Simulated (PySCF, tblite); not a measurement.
# C₅H₉BBrCl: geometry, infrared bands and NMR shifts

What infrared bands and NMR shifts should C₅H₉BBrCl (`CCC/C=C(\Cl)BBr`) show?

Computed with tblite 0.8.0 and PySCF 2.14.0, with density-fitted response routines of our own, on a single molecule in the gas phase. Atoms are numbered from 0 throughout.

## Step 1: The starting structure

17 atoms, charge 0, multiplicity 1; geometry from: force field or distance geometry start.

Bonds of the start (Å): C0–C1 1.46, C1–C2 1.50, C2–C3 1.47, C3–C4 1.34, C4–Cl5 1.76, C4–B6 1.57, B6–Br7 2.01, C0–H8 1.09, C0–H9 1.14, C0–H10 1.13, C1–H11 1.13, C1–H12 1.12, C2–H13 1.13, C2–H14 1.10, C3–H15 1.11, B6–H16 1.17.

## Step 2: Optimising the geometry with GFN2-xTB

What the job is given:

```
{"job": {"kind": "relax", "xc": "GFN2-xTB", "basis": "xTB"}, "charge": 0, "multiplicity": 1}
C     -2.089900     0.587900    -0.307800
C     -1.620100    -0.401000     0.653900
C     -0.254200    -0.995100     0.497400
C      0.864400    -0.045000     0.507400
C      1.647400     0.007800    -0.576800
Cl     1.332300    -0.991400    -1.994900
B      2.872900     0.978300    -0.663500
Br     4.406200     0.610700     0.585600
H     -1.418000     1.408800    -0.545100
H     -3.022200     1.075000     0.127300
H     -2.470600     0.034100    -1.211900
H     -1.674700     0.034400     1.695500
H     -2.351500    -1.252700     0.686700
H     -0.259100    -1.511500    -0.502700
H     -0.177000    -1.820600     1.225600
H      1.110100     0.599500     1.374100
H      3.097300     1.692700    -1.560700
```

Run with:

```sh
OMP_NUM_THREADS=1 python probes_run.py task.json out
```

The driver reads the jobs from task.json and runs them one after another.

**Question.** This job is followed by: GFN2-xTB harmonic vibrations, gas phase; GIAO PBE0/pcSseg-1 NMR shielding, non-relativistic, gas phase. Predict these results of the whole session: strongest single infrared mode (GFN2-xTB); zero-point energy (GFN2-xTB); ¹³C shifts against TMS (PBE0/pcSseg-1); ¹H shifts against TMS (PBE0/pcSseg-1, means over atoms taken as alike); ³⁵Cl shifts against HCl (PBE0/pcSseg-1); ¹¹B shifts against BF3·OEt2 (PBE0/pcSseg-1); ⁷⁹Br shifts against HBr (PBE0/pcSseg-1).

**Answer**, as computed:

```
                                                              quantity                               value
                             strongest single infrared mode (GFN2-xTB)               1600 cm⁻¹, 192 km/mol
                                          zero-point energy (GFN2-xTB)                       81.3 kcal/mol
                                ¹³C shifts against TMS (PBE0/pcSseg-1)  169.9, 154.1, 37.2, 25.6, 15.9 ppm
¹H shifts against TMS (PBE0/pcSseg-1, means over atoms taken as alike)    7.83, 6.95, 2.84, 1.69, 0.92 ppm
                               ³⁵Cl shifts against HCl (PBE0/pcSseg-1)                             230 ppm
                           ¹¹B shifts against BF3·OEt2 (PBE0/pcSseg-1)                            63.5 ppm
                               ⁷⁹Br shifts against HBr (PBE0/pcSseg-1)                             443 ppm
```

What this shows: Relaxing lowered the energy by 0.982 eV in 132 steps; the close pair that moved most is B6–Br7, from 2.012 to 1.862 Å. No mode is imaginary among the 45: a minimum at this level. The strongest single mode, at 1600 cm⁻¹, moves mainly C3 and C4. Unscaled tight-binding wavenumbers are off by several per cent, some by more. Its intensities can rank the bands wrongly. H15 (hydrogen on an alkene CH) lies farthest downfield among hydrogen, at 7.83 ppm; attached to an sp2 carbon and in the plane of the double bond. At PBE0/pcSseg-1: The widest tensor belongs to Br7: span 1363 ppm, with a paramagnetic part of -945 ppm. Spin-orbit coupling is left out, which matters for shieldings and couplings at and beside the heavy atoms.

Wall times with 17 atoms in the input: PBE0/pcSseg-1 NMR shielding in PySCF, 79 s, on one thread of Arm Neoverse N1. Each time covers all that its run computed. The hosts were shared with other jobs, which can slow a run.
